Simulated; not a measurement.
**SrTlF3: one candidate of a structure search**

Aim: relax a trial structure of SrTlF3 and see where it ends.

Method: DFT PBE, scalar-relativistic, plane waves, PAW.

## Step 1: The system as given

Symmetry: P-6m2, No. 187, hexagonal system. The conventional cell has a = 4.231 Å, b = 4.231 Å, c = 7.193 Å, α = 90.00°, β = 90.00°, γ = 120.00°. Sr (site symmetry -6m2) has 6 F at 2.49 Å as nearest neighbours. Tl (site symmetry -6m2) is surrounded by 3 F at 2.44 Å. F (site symmetry -6m2) has 3 Tl at 2.44 Å as nearest neighbours. F (site symmetry 3m) is surrounded by 1 F at 0.95 Å.

Coordinates:

```cif
data_structure
_symmetry_space_group_name_H-M 'P 1'
_symmetry_Int_Tables_number 1
_cell_length_a 4.2315
_cell_length_b 4.2315
_cell_length_c 7.1932
_cell_angle_alpha 90.000
_cell_angle_beta 90.000
_cell_angle_gamma 120.000
_cell_volume 111.54
loop_
_atom_site_label
_atom_site_type_symbol
_atom_site_fract_x
_atom_site_fract_y
_atom_site_fract_z
_atom_site_occupancy
Sr1 Sr 0.66667 0.33333 0.50000 1
Tl1 Tl 0.00000 0.00000 0.00000 1
F1 F 0.66667 0.33333 0.00000 1
F2 F 0.00000 0.00000 0.43382 1
F3 F 0.00000 0.00000 0.56618 1
```

Recipe of the guess: random cell by space group and Wyckoff sites (P-6m2, No. 187). Lengths come from tabulated atomic sizes and are only a guess.

## Step 2: The guess as it stands, on a coarse mesh

Input file input.yaml:

```yaml
crystal:
  lattice:
    - [4.23148339, 0.0, 0.0]
    - [-2.1157417, 3.66457212, 0.0]
    - [0.0, 0.0, 7.19322911]
  atoms:
    - { symbol: Sr, position: [0.66666667, 0.33333333, 0.5] }
    - { symbol: Tl, position: [0.0, 0.0, 0.0] }
    - { symbol: F, position: [0.66666667, 0.33333333, 0.0] }
    - { symbol: F, position: [0.0, 0.0, 0.43381994] }
    - { symbol: F, position: [0.0, 0.0, 0.56618006] }
basis:
  ecutwfc: 420
kpoints:
  mp_grid: { grid: [6, 6, 4] }
hamiltonian:
  xc: pbe
scf:
  occupations: { method: gaussian, width: 0.1 }
  lower_state_search: "off"
output:
  forces: true
  stress: true
  eigenvalues: true
```

Started as:

```sh
dft run input.yaml --threads 1 --pin off --max-ram 2560MiB --backend cpu --events-out ev --progress --plain --runs-dir out
```

What it wrote, cut to the lines that bear on the results:

```text
[...]
SCF converged after 10 iterations
Free energy (F): -17394.469227 eV
[...]
E sigma→0 (E₀):  -17394.465977 eV
Entropy (-TS):   -0.006500 eV (-1.300 meV/atom)
Fermi energy:    7.143904 eV
[...]
--- Forces (eV/Å), atoms counted from 1 ---
  atom   1  Sr    -0.00000000    -0.00000000     0.00000000
  atom   2  Tl    -0.00000000    -0.00000000     0.00000000
  atom   3  F      0.00000000     0.00000000     0.00000000
  atom   4  F      0.00000000    -0.00000000   -75.65274381
  atom   5  F     -0.00000000    -0.00000000    75.65274381
[...]
--- Stress (GPa, compression-positive) ---
       12.827312      -0.000000       0.000000
       -0.000000      12.827312       0.000000
        0.000000       0.000000     104.178094
  P = ⅓ Tr σ = 43.2776 GPa (432.776 kbar)
--- Band table (eV; the first three rows and the last of 21) ---
  k-point 0: bands = ["-40.7566", "-30.0725", "-17.1488", "-16.4514", "-13.2359", "-13.2359", "-12.0107", "-10.9398", "-10.9398", "-10.5687", "-4.5417", "-4.5417", "-4.4892", "-4.4605", "-4.4605", "0.2272", "0.2272", "1.2928", "1.8653", "2.2367", "2.2367", "6.5004", "7.1643", "9.3632", [...]
[...]
```

It took 4.3 s on 1 thread of Intel Xeon 6975P-C (Granite Rapids), shared host; peak memory 0.41 GiB.

From the probe: pressure 43.3 GPa, largest force 75.65 eV/Å, gap on this mesh 0.09 eV. A cheap, loose relaxation comes first.

(Part 1 of 4 ends here.)
